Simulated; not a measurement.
# Zr2Mo: a trial structure relaxed, part 2 of 2

Aim: relax Zr2Mo from this start, Li2Pt type (P6/mmm, No. 191), and see where it ends.

DFT PBE, scalar-relativistic, plane waves, PAW. Earlier steps stand in the parts before.

## 4. Full relaxation

Input file input.yaml:

```yaml
crystal:
  lattice:
    - [4.8963764866, 0.0, 0.0]
    - [-2.4481882433, 4.2403864239, 0.0]
    - [0.0, 0.0, 2.8453018903]
  atoms:
    - { symbol: Zr, position: [0.3333333333, 0.6666666667, 0.5] }
    - { symbol: Zr, position: [0.6666666667, 0.3333333333, 0.5] }
    - { symbol: Mo, position: [0.0, 0.0, 0.0] }
basis:
  ecutwfc: 420
kpoints:
  mp_grid: { grid: [12, 12, 16] }
hamiltonian:
  xc: pbe
scf:
  occupations: { method: gaussian, width: 0.1 }
output:
  forces: true
  stress: true
  eigenvalues: true
relax:
  adjacent_minimum: "off"
  f_tol: 0.01
  max_steps: 80
  cell: { stress_tol: 0.05 }
```

Run with:

```sh
$ dft run input.yaml --threads 1 --pin off --max-ram 2560MiB --backend cpu --events-out ev --progress --plain --runs-dir out
```

Output:

```text
Warning: RAYON_NUM_THREADS=1 ignored (pool sized by the plan → 1); use --threads N
Engine: dft, x86_64-unknown-linux-gnu
Pseudopotentials: kind: paw
Pseudopotential: Zr, paw, valence charge 12, recommended cutoff 420 eV (normal), Zr.paw
Pseudopotential: Mo, paw, valence charge 14, recommended cutoff 420 eV (normal), Mo.paw
Functional definition: PBE
  parameter kappa = 0.804
  parameter beta = 0.06672455060314922
  exchange = pbe_x(kappa = kappa, mu = beta*pi^2/3)
  correlation = pbe_c(beta = beta)
Crystal: 3 atoms, lattice volume = 59.076 Å³
Basis set: ecut = 420 eV, 1143 PW (Γ), exchange–correlation on 72×72×40 points (8 copies of the dense FFT grid, shifted against one another)
Bands: 23, of which v1, the nominal top of the filled ones, is band 19 counted from 1 (18 counted from 0)
Symmetry: 24 space group operations
Space group: P6/mmm (ITA 191), of the structure as read, at distance tolerance 3.9e-5 Å
k-points: 171 of 2304
Non-local potential: Zr, projectors of the file, l = 0: 3, l = 1: 2, l = 2: 2, l = 3: 2
Non-local potential: Mo, projectors of the file, l = 0: 3, l = 1: 2, l = 2: 2, l = 3: 1
PAW form: soft (Blöchl's): semilocal exchange-correlation on the pseudo side does not see the compensation charge
PAW one-centre angular grid: Zr, 590 points (default); XC on 64 Gauss nodes
PAW one-centre angular grid: Mo, 590 points (default); XC on 64 Gauss nodes
Initial density: superposition of atomic densities (neutral atoms: chi_scale 0, normalization atom), corrected by the library's trained network
Initial wavefunctions: pseudopotential atomic-orbital guess
Functional: x = pbe(κ = 0.804, μ = 0.2195149727645171), c = pbe(β = 0.06672455060314922)
SCF iter   1: F=—  HF=-13322.908621 eV  |F-HF|=—  |Δ(HF+E_count)|=         —  Δρ=6.45e-3  dr2=1.02e-2  ethr=1.77e-3  ⟨swp⟩=3.7  Hψ=14057  notcnv=0
preconditioner: auto → none  [metal: Δε(μ)=0.009 eV  Ē_g=3.037 eV  σ=0.100 eV  W_gap=0.05  n_scr=8 (ndim 8)  ℏωp=18.1 eV  f_vac=0.000  D(μ)=3.16/eV (n_scr^D=32)  sad-step TF]
SCF iter   2: F=—  HF=-13322.910161 eV  |F-HF|=—  |Δ(HF+E_count)|=   1.54e-3  Δρ=3.71e-3  dr2=3.66e-3  ethr=2.68e-5  ⟨swp⟩=2.0  Hψ=6057  notcnv=0
SCF iter   3: F=—  HF=-13322.909892 eV  |F-HF|=—  |Δ(HF+E_count)|=   2.69e-4  Δρ=3.92e-4  dr2=1.88e-4  ethr=9.64e-6  ⟨swp⟩=2.4  Hψ=5579  notcnv=0
SCF iter   4: F=—  HF=-13322.909869 eV  |F-HF|=—  |Δ(HF+E_count)|=   2.26e-5  Δρ=1.18e-4  dr2=3.31e-6  ethr=4.95e-7  ⟨swp⟩=1.9  Hψ=4598  notcnv=0
SCF iter   5: F=—  HF=-13322.909867 eV  |F-HF|=—  |Δ(HF+E_count)|=   2.29e-6  Δρ=2.33e-5  dr2=2.31e-7  ethr=8.72e-9  ⟨swp⟩=2.0  Hψ=7152  notcnv=0
SCF iter   6: F=-13322.909867 eV  HF=-13322.909867 eV  |F-HF|=2.90e-9  |Δ(HF+E_count)|=   6.05e-8  Δρ=4.53e-6  dr2=7.67e-9  ethr=2.63e-10  ⟨swp⟩=4.4  Hψ=14258  notcnv=0
the search or the solves at the SCF's close seem to have found levels that the self-consistency loop had missed (the run counts 1). By its estimate they hold under 1e-12 electrons; where the run keeps them, the occupations were computed again with them
SCF 1 converged in 6 iterations: F = -13322.909867 eV  dr2 = 7.67e-9
relax step   1: F+E_penalty+E_count = -13322.90986672 eV  Δ(F+E_penalty+E_count) = +0.000e0 eV  max|allowed force component| = 2.467e-17 eV/Å  Δτ_max = 0.0000 Å  P = -0.084 GPa  Ω = 59.076 Å³  (6 SCF iters, dr2 threshold 1.00e-7 eV, accepted)
Crystal: 3 atoms, lattice volume = 59.016 Å³
Basis set: ecut = 420 eV, 1155 PW (Γ), exchange–correlation on 72×72×40 points (8 copies of the dense FFT grid, shifted against one another)
Initial density: handed on by an earlier stage of this run
Initial wavefunctions: those handed on with the density
iter 1 solved again at ethr=1.14e-5 eV; its pass at ethr=3.10e-3 eV (dr2=4.33e-3 eV) is discarded
SCF iter   1: F=—  HF=-13322.911721 eV  |F-HF|=—  |Δ(HF+E_count)|=         —  Δρ=2.11e-3  dr2=4.35e-3  ethr=1.14e-5  ⟨swp⟩=1.3  Hψ=21599  notcnv=0
preconditioner: auto → none  [metal: Δε(μ)=0.005 eV  Ē_g=3.050 eV  σ=0.100 eV  W_gap=0.03  n_scr=8 (ndim 8)  ℏωp=18.1 eV  f_vac=0.000  D(μ)=3.37/eV (n_scr^D=32)]
SCF iter   2: F=—  HF=-13322.910995 eV  |F-HF|=—  |Δ(HF+E_count)|=   7.26e-4  Δρ=5.42e-4  dr2=1.00e-4  ethr=1.14e-5  ⟨swp⟩=1.8  Hψ=4403  notcnv=0
SCF iter   3: F=—  HF=-13322.910975 eV  |F-HF|=—  |Δ(HF+E_count)|=   1.93e-5  Δρ=1.90e-4  dr2=9.80e-6  ethr=2.63e-7  ⟨swp⟩=1.2  Hψ=4151  notcnv=0
iter 4 did not close the SCF: its close was put off for the readings that it lacked (scf_convergence_deferred on its scf_iter line)
SCF iter   4: F=-13322.910976 eV  HF=-13322.910976 eV  |F-HF|=2.89e-8  |Δ(HF+E_count)|=   1.00e-6  Δρ=2.20e-5  dr2=1.23e-7  ethr=2.58e-8  ⟨swp⟩=1.4  Hψ=4121  notcnv=0
iter 5 did not close the SCF: its close was put off for the readings that it lacked (scf_convergence_deferred on its scf_iter line)
SCF iter   5: F=-13322.910976 eV  HF=-13322.910976 eV  |F-HF|=3.10e-9  |Δ(HF+E_count)|=   3.89e-8  Δρ=3.53e-6  dr2=6.77e-9  ethr=3.24e-10  ⟨swp⟩=2.3  Hψ=6199  notcnv=0
SCF iter   6: F=-13322.910976 eV  HF=-13322.910976 eV  |F-HF|=4.37e-11  |Δ(HF+E_count)|=  3.71e-10  Δρ=7.92e-7  dr2=1.90e-10  ethr=1.78e-11  ⟨swp⟩=1.4  Hψ=11613  notcnv=0
SCF 2 converged in 6 iterations: F = -13322.910976 eV  dr2 = 1.90e-10
relax step   2: F+E_penalty+E_count = -13322.91097640 eV  Δ(F+E_penalty+E_count) = -1.110e-3 eV  max|allowed force component| = 7.710e-17 eV/Å  Δτ_max = 0.0000 Å  P = +0.173 GPa  Ω = 59.016 Å³  energy of the carried Pulay correction = +1.684e-5 eV  (6 SCF iters, dr2 threshold 3.00e-7 eV, accepted)
Crystal: 3 atoms, lattice volume = 59.135 Å³
iter 1 solved again at ethr=3.45e-6 eV; its pass at ethr=3.10e-3 eV (dr2=1.31e-3 eV) is discarded
SCF iter   1: F=—  HF=-13322.911393 eV  |F-HF|=—  |Δ(HF+E_count)|=         —  Δρ=9.44e-4  dr2=1.36e-3  ethr=3.45e-6  ⟨swp⟩=2.0  Hψ=20694  notcnv=0
preconditioner: auto → none  [metal: Δε(μ)=0.005 eV  Ē_g=3.044 eV  σ=0.100 eV  W_gap=0.03  n_scr=8 (ndim 8)  ℏωp=18.1 eV  f_vac=0.000  D(μ)=3.31/eV (n_scr^D=32)]
SCF iter   2: F=—  HF=-13322.911251 eV  |F-HF|=—  |Δ(HF+E_count)|=   1.42e-4  Δρ=1.95e-4  dr2=2.01e-5  ethr=3.45e-6  ⟨swp⟩=1.9  Hψ=4336  notcnv=0
SCF iter   3: F=—  HF=-13322.911240 eV  |F-HF|=—  |Δ(HF+E_count)|=   1.14e-5  Δρ=8.70e-5  dr2=5.50e-6  ethr=5.30e-8  ⟨swp⟩=2.0  Hψ=4912  notcnv=0
SCF iter   4: F=—  HF=-13322.911240 eV  |F-HF|=—  |Δ(HF+E_count)|=   1.33e-7  Δρ=1.77e-5  dr2=3.29e-7  ethr=1.45e-8  ⟨swp⟩=2.0  Hψ=4954  notcnv=0
iter 5 did not close the SCF: its close was put off for the readings that it lacked (scf_convergence_deferred on its scf_iter line)
SCF iter   5: F=-13322.911240 eV  HF=-13322.911240 eV  |F-HF|=9.52e-9  |Δ(HF+E_count)|=   3.14e-8  Δρ=3.27e-6  dr2=1.27e-8  ethr=8.67e-10  ⟨swp⟩=2.1  Hψ=6352  notcnv=0
SCF iter   6: F=-13322.911240 eV  HF=-13322.911240 eV  |F-HF|=7.28e-12  |Δ(HF+E_count)|=   1.49e-9  Δρ=3.80e-7  dr2=5.44e-11  ethr=3.35e-11  ⟨swp⟩=1.5  Hψ=10591  notcnv=0
SCF 3 converged in 6 iterations: F = -13322.911240 eV  dr2 = 5.44e-11
relax step   3: F+E_penalty+E_count = -13322.91123985 eV  Δ(F+E_penalty+E_count) = -2.635e-4 eV  max|allowed force component| = 5.243e-17 eV/Å  Δτ_max = 0.0000 Å  P = -0.126 GPa  Ω = 59.135 Å³  energy of the carried Pulay correction = -6.713e-6 eV  (6 SCF iters, dr2 threshold 3.00e-7 eV, accepted)
Crystal: 3 atoms, lattice volume = 59.043 Å³
iter 1 solved again at ethr=6.54e-7 eV; its pass at ethr=3.10e-3 eV (dr2=2.48e-4 eV) is discarded
SCF iter   1: F=—  HF=-13322.911300 eV  |F-HF|=—  |Δ(HF+E_count)|=         —  Δρ=3.71e-4  dr2=2.51e-4  ethr=6.54e-7  ⟨swp⟩=2.1  Hψ=20669  notcnv=0
preconditioner: auto → none  [metal: Δε(μ)=0.003 eV  Ē_g=3.047 eV  σ=0.100 eV  W_gap=0.02  n_scr=8 (ndim 8)  ℏωp=18.1 eV  f_vac=0.000  D(μ)=3.30/eV (n_scr^D=32)]
SCF iter   2: F=—  HF=-13322.911278 eV  |F-HF|=—  |Δ(HF+E_count)|=   2.22e-5  Δρ=8.15e-5  dr2=6.00e-6  ethr=6.54e-7  ⟨swp⟩=1.8  Hψ=4225  notcnv=0
SCF iter   3: F=—  HF=-13322.911270 eV  |F-HF|=—  |Δ(HF+E_count)|=   7.75e-6  Δρ=3.56e-5  dr2=1.08e-6  ethr=1.58e-8  ⟨swp⟩=1.4  Hψ=4084  notcnv=0
SCF iter   4: F=—  HF=-13322.911270 eV  |F-HF|=—  |Δ(HF+E_count)|=   2.35e-8  Δρ=8.71e-6  dr2=5.92e-8  ethr=2.84e-9  ⟨swp⟩=2.0  Hψ=4966  notcnv=0
iter 5 did not close the SCF: its close was put off for the readings that it lacked (scf_convergence_deferred on its scf_iter line)
SCF iter   5: F=-13322.911270 eV  HF=-13322.911270 eV  |F-HF|=4.03e-9  |Δ(HF+E_count)|=   4.73e-9  Δρ=1.80e-6  dr2=4.83e-9  ethr=1.56e-10  ⟨swp⟩=2.1  Hψ=6871  notcnv=0
SCF iter   6: F=-13322.911270 eV  HF=-13322.911270 eV  |F-HF|=5.46e-11  |Δ(HF+E_count)|=  2.91e-10  Δρ=3.00e-7  dr2=7.34e-11  ethr=1.27e-11  ⟨swp⟩=1.9  Hψ=10050  notcnv=0
SCF 4 converged in 6 iterations: F = -13322.911270 eV  dr2 = 7.34e-11
relax step   4: F+E_penalty+E_count = -13322.91127020 eV  Δ(F+E_penalty+E_count) = -3.035e-5 eV  max|allowed force component| = 1.480e-16 eV/Å  Δτ_max = 0.0000 Å  P = +0.067 GPa  Ω = 59.043 Å³  energy of the carried Pulay correction = +9.885e-6 eV  (6 SCF iters, dr2 threshold 4.46e-8 eV, accepted)
iter 1 solved again at ethr=6.93e-8 eV; its pass at ethr=3.10e-3 eV (dr2=2.63e-5 eV) is discarded
SCF iter   1: F=—  HF=-13322.911284 eV  |F-HF|=—  |Δ(HF+E_count)|=         —  Δρ=1.31e-4  dr2=2.74e-5  ethr=6.93e-8  ⟨swp⟩=2.0  Hψ=20659  notcnv=0
preconditioner: auto → none  [metal: Δε(μ)=0.002 eV  Ē_g=3.046 eV  σ=0.100 eV  W_gap=0.01  n_scr=8 (ndim 8)  ℏωp=18.1 eV  f_vac=0.000  D(μ)=3.30/eV (n_scr^D=32)]
SCF iter   2: F=—  HF=-13322.911276 eV  |F-HF|=—  |Δ(HF+E_count)|=   8.23e-6  Δρ=3.24e-5  dr2=7.79e-7  ethr=6.93e-8  ⟨swp⟩=1.9  Hψ=4293  notcnv=0
SCF iter   3: F=—  HF=-13322.911274 eV  |F-HF|=—  |Δ(HF+E_count)|=   1.76e-6  Δρ=1.31e-5  dr2=1.31e-7  ethr=2.05e-9  ⟨swp⟩=1.7  Hψ=4250  notcnv=0
iter 4 did not close the SCF: its close was put off for the readings that it lacked (scf_convergence_deferred on its scf_iter line)
SCF iter   4: F=-13322.911274 eV  HF=-13322.911274 eV  |F-HF|=2.64e-9  |Δ(HF+E_count)|=   3.51e-9  Δρ=3.13e-6  dr2=5.09e-9  ethr=3.44e-10  ⟨swp⟩=2.0  Hψ=5129  notcnv=0
iter 5 did not close the SCF: its close was put off for the readings that it lacked (scf_convergence_deferred on its scf_iter line)
SCF iter   5: F=-13322.911274 eV  HF=-13322.911274 eV  |F-HF|=4.71e-10  |Δ(HF+E_count)|=  3.53e-10  Δρ=6.37e-7  dr2=5.74e-10  ethr=1.34e-11  ⟨swp⟩=2.1  Hψ=7088  notcnv=0
SCF iter   6: F=-13322.911274 eV  HF=-13322.911274 eV  |F-HF|=5.46e-12  |Δ(HF+E_count)|=  3.09e-11  Δρ=9.81e-8  dr2=6.11e-12  ethr=1.51e-12  ⟨swp⟩=1.1  Hψ=8849  notcnv=0
SCF 5 converged in 6 iterations: F = -13322.911274 eV  dr2 = 6.11e-12
relax step   5: F+E_penalty+E_count = -13322.91127445 eV  Δ(F+E_penalty+E_count) = -4.253e-6 eV  max|allowed force component| = 1.881e-16 eV/Å  Δτ_max = 0.0000 Å  P = -0.000 GPa  Ω = 59.076 Å³  energy of the carried Pulay correction = +4.026e-6 eV  (6 SCF iters, dr2 threshold 1.92e-8 eV, accepted)
Initial wavefunctions: pseudopotential atomic-orbital guess (no wavefunctions were taken with the density)
iter 1 solved again at ethr=2.09e-8 eV; its pass at ethr=3.10e-3 eV (dr2=7.95e-6 eV) is discarded
SCF iter   1: F=—  HF=-13322.911276 eV  |F-HF|=—  |Δ(HF+E_count)|=         —  Δρ=5.68e-5  dr2=4.64e-8  ethr=2.09e-8  ⟨swp⟩=3.1  Hψ=26523  notcnv=0
preconditioner: auto → none  [metal: Δε(μ)=0.002 eV  Ē_g=3.046 eV  σ=0.100 eV  W_gap=0.01  n_scr=8 (ndim 8)  ℏωp=18.1 eV  f_vac=0.000  D(μ)=3.31/eV (n_scr^D=32)]
SCF iter   2: F=—  HF=-13322.911273 eV  |F-HF|=—  |Δ(HF+E_count)|=   3.03e-6  Δρ=2.83e-5  dr2=1.11e-8  ethr=1.22e-10  ⟨swp⟩=2.0  Hψ=6111  notcnv=0
SCF iter   3: F=—  HF=-13322.911274 eV  |F-HF|=—  |Δ(HF+E_count)|=   1.09e-6  Δρ=1.10e-6  dr2=2.42e-10  ethr=2.92e-11  ⟨swp⟩=1.2  Hψ=4145  notcnv=0
iter 4 did not close the SCF: its close was put off for the readings that it lacked (scf_convergence_deferred on its scf_iter line)
SCF iter   4: F=-13322.911274 eV  HF=-13322.911274 eV  |F-HF|=1.27e-11  |Δ(HF+E_count)|=  9.66e-10  Δρ=1.67e-7  dr2=5.72e-12  ethr=1.00e-12  ⟨swp⟩=2.3  Hψ=6555  notcnv=0
iter 5 did not close the SCF: its close was put off for the readings that it lacked (scf_convergence_deferred on its scf_iter line)
SCF iter   5: F=-13322.911274 eV  HF=-13322.911274 eV  |F-HF|=3.64e-12  |Δ(HF+E_count)|=  1.46e-11  Δρ=1.76e-8  dr2=8.87e-14  ethr=1.00e-12  ⟨swp⟩=1.0  Hψ=3933  notcnv=0
iter 6 did not close the SCF: its close was put off for the readings that it lacked (scf_convergence_deferred on its scf_iter line)
SCF iter   6: F=-13322.911274 eV  HF=-13322.911274 eV  |F-HF|=3.64e-12  |Δ(HF+E_count)|=    0.00e0  Δρ=3.82e-9  dr2=6.73e-15  ethr=1.00e-12  ⟨swp⟩=1.0  Hψ=3933  notcnv=0
iter 7 did not close the SCF: its close was put off for the readings that it lacked (scf_convergence_deferred on its scf_iter line)
SCF iter   7: F=-13322.911274 eV  HF=-13322.911274 eV  |F-HF|=1.82e-12  |Δ(HF+E_count)|=    0.00e0  Δρ=1.11e-9  dr2=3.27e-16  ethr=1.00e-12  ⟨swp⟩=1.0  Hψ=3933  notcnv=0
SCF iter   8: F=-13322.911274 eV  HF=-13322.911274 eV  |F-HF|=3.64e-12  |Δ(HF+E_count)|=  3.64e-12  Δρ=2.49e-10  dr2=1.48e-17  ethr=1.00e-12  ⟨swp⟩=1.9  Hψ=9863  notcnv=0
SCF 6 converged in 8 iterations: F = -13322.911274 eV  dr2 = 1.48e-17
relax step   6: F+E_penalty+E_count = -13322.91127384 eV  Δ(F+E_penalty+E_count) = +6.157e-7 eV  max|allowed force component| = 1.511e-16 eV/Å  Δτ_max = 0.0000 Å  P = -0.000 GPa  Ω = 59.076 Å³  stress off target by 3.36e-4 GPa  SCF on the basis re-selected at this cell (its energy is not comparable with the rows above)  (8 SCF iters)
basis re-selected at this cell: Δ(F+E_penalty+E_count) = +6.157e-7 eV, ΔP = -0.000 GPa vs the last step (what re-selecting the basis moved, of the pressure what is left beyond the Pulay correction that the steps carried, after the strain that the cell walked since its last selection, with what the two solves' SCF thresholds leave and, on support functions, any second-order correction that the steps lacked; it is no measure of the basis error at this ecutwfc). This SCF's stress stands 3.36e-4 GPa from its target on what of the cell is left free (relax.cell.stress_tol is 5.00e-2 GPa) and its largest allowed force component is 1.51e-16 eV/Å (relax.f_tol is 1.00e-2 eV/Å): within both
SCF converged after 8 iterations
Free energy (F): -13322.911274 eV
Harris-Foulkes:  -13322.911274 eV  (|F-HF|=3.64e-12)
Internal energy: -13322.894747 eV  (E = F + TS)
E sigma→0 (E₀):  -13322.903011 eV
Entropy (-TS):   -0.016527 eV (-5.509 meV/atom)
Fermi energy:    16.289185 eV
--- Per-component energies (eV) ---
  E_band       = -243.637170
  E_kinetic    = 1108.570426
  E_local      = -2075.878991  (includes V_loc(G=0)·N_el)
  E_nonlocal   = 305.131395
  E_hartree    = 667.634920
  E_xc         = -507.092860
  E_vxc        = -611.318371  (∫ρ·V_xc dr)
  E_paw        = -9109.887293  (= ΣΔE_a)
  E_vpaw       = -305.411556  (= ΣTr[D̂ρ^β])
  E_aug_tail   = 0.000087  (compensation charges beyond the density's cutoff)
  E_ewald      = -3711.372432
  E_smearing   = -0.016527  (= −TS)
  E_closure    = 0.000000  (closes the sum)
  Σ components = -13322.911274   (vs F -13322.911274, Δ=0.00e0)
--- Forces (eV/Å), atoms counted from 1 ---
  atom   1  Zr     0.00000000     0.00000000     0.00000000
  atom   2  Zr    -0.00000000    -0.00000000     0.00000000
  atom   3  Mo     0.00000000    -0.00000000     0.00000000
  max |Σ_I F_I| component: 1.85e-17 eV/Å
--- Stress (GPa, compression-positive) ---
        0.000104       0.000000       0.000000
        0.000000       0.000104       0.000000
        0.000000       0.000000      -0.000336
  P = ⅓ Tr σ = -0.0000 GPa (-0.000 kbar)
--- Band table (eV; the first three rows and the last of 171) ---
  k-point 0: bands = ["-44.2533", "-32.1757", "-31.8921", "-18.2956", "-18.2956", "-17.9681", "-10.6606", "-10.6606", "-9.6823", "-9.6823", "-9.4355", "-9.2279", "10.5849", "13.2973", "15.2681", "15.2681", "15.6156", "15.6156", "15.7984", "15.8632", "17.5734", "17.5734", "17.9084"]
  k-point 1: bands = ["-44.2505", "-32.1685", "-31.8853", "-18.2925", "-18.2925", "-17.9945", "-10.6525", "-10.6525", "-9.6769", "-9.6769", "-9.4989", "-9.2850", "10.6939", "13.4382", "15.1940", "15.1940", "15.5234", "15.5234", "15.9942", "16.0062", "17.6008", "17.6008", "17.9243"]
  k-point 2: bands = ["-44.2427", "-32.1480", "-31.8659", "-18.2837", "-18.2837", "-18.0691", "-10.6296", "-10.6296", "-9.6764", "-9.6613", "-9.6613", "-9.4453", "11.0058", "13.8372", "14.9750", "14.9750", "15.2749", "15.2749", "16.3862", "16.6159", "17.6804", "17.6804", "17.9474"]
  k-point 170: bands = ["-44.1802", "-31.8476", "-31.8476", "-18.6394", "-18.2169", "-18.2169", "-10.7725", "-10.7725", "-10.5576", "-9.9957", "-9.9957", "-9.3927", "12.6774", "14.0544", "14.0544", "14.9537", "14.9537", "15.3731", "16.3930", "16.3930", "17.1128", "17.1128", "18.7813"]
--- Relaxed structure (5 steps of the walk, 5 accepted, 1 SCFs on fresh bases) ---
  F+E_penalty+E_count = -13322.91127384 eV   max|allowed force component| = 1.511e-16 eV/Å   (the final SCF, on the basis selected at the relaxed cell)
  cell:  # Å, volume = 59.0760 Å³
    - [4.910000817306902, 0.0, 0.0]
    - [-2.455000408653451, 4.252185440390134, 0.0]
    - [0.0, 0.0, 2.8295506491505367]
  atoms:
    - { symbol: Zr, position: [0.3333333333333333, 0.6666666666666666, 0.49999999999999994] }
    - { symbol: Zr, position: [0.6666666666666666, 0.3333333333333333, 0.49999999999999994] }
    - { symbol: Mo, position: [-8.167829107213885e-35, -1.6401210470368862e-35, 0.0] }
```

Wall time 37 s (1 thread of Intel Xeon 6975P-C (Granite Rapids), shared host); peak memory 0.54 GiB.

The steps of the relaxation:

| step | E - E(step 1) (eV/cell) | largest force component (eV/Å) | pressure (GPa) | volume (Å³) |
| --- | --- | --- | --- | --- |
| 1 | 0.0000 | 0.0000 | -0.08 | 59.08 |
| 2 | -0.0011 | 0.0000 | 0.17 | 59.02 |
| 3 | -0.0014 | 0.0000 | -0.13 | 59.13 |
| 4 | -0.0014 | 0.0000 | 0.07 | 59.04 |
| 5 | -0.0014 | 0.0000 | 0.00 | 59.08 |
| 6 | -0.0014 | 0.0000 | 0.00 | 59.08 |

Step 1 is the start. Step 6 repeats the geometry before it on a plane-wave basis chosen anew for that cell, so its energy need not be comparable with the rows above.

|  | before | after | change |
| --- | --- | --- | --- |
| a (Å) | 4.896 | 4.910 | +0.3 % |
| b (Å) | 4.896 | 4.910 | +0.3 % |
| c (Å) | 2.845 | 2.830 | -0.6 % |
| volume (Å³/atom) | 19.69 | 19.69 | 0.0 % |
| shortest distance (Å) | 2.827 | 2.830 | +0.1 % |
| space group (0.01 Å) | P6/mmm | P6/mmm | same |

The run keeps the 24 symmetry operations of the start, so it could not have lowered the symmetry.

## 5. Results

The summary covers parts 1 to 2. Changes of volume or cell count from the first structure of part 1.

Formation energies count from the elements, computed with the same settings in runs not shown here.

```
                          quantity                                                                       value
                              cell  a = 4.910 Å, b = 4.910 Å, c = 2.830 Å, α = 90.00°, β = 90.00°, γ = 120.00°
                       space group                                                            P6/mmm (No. 191)
                            volume                                                               19.69 Å³/atom
                   gap on the mesh                                                                none (metal)
formation energy from the elements                                                              +0.264 eV/atom
```

In words: The space group stayed P6/mmm, and from the first guess the volume went from 15.91 to 19.69 Å³/atom. The formation energy of +0.26 eV/atom is positive, so the elements lie lower than this structure; another structure of the compound can lie lower.
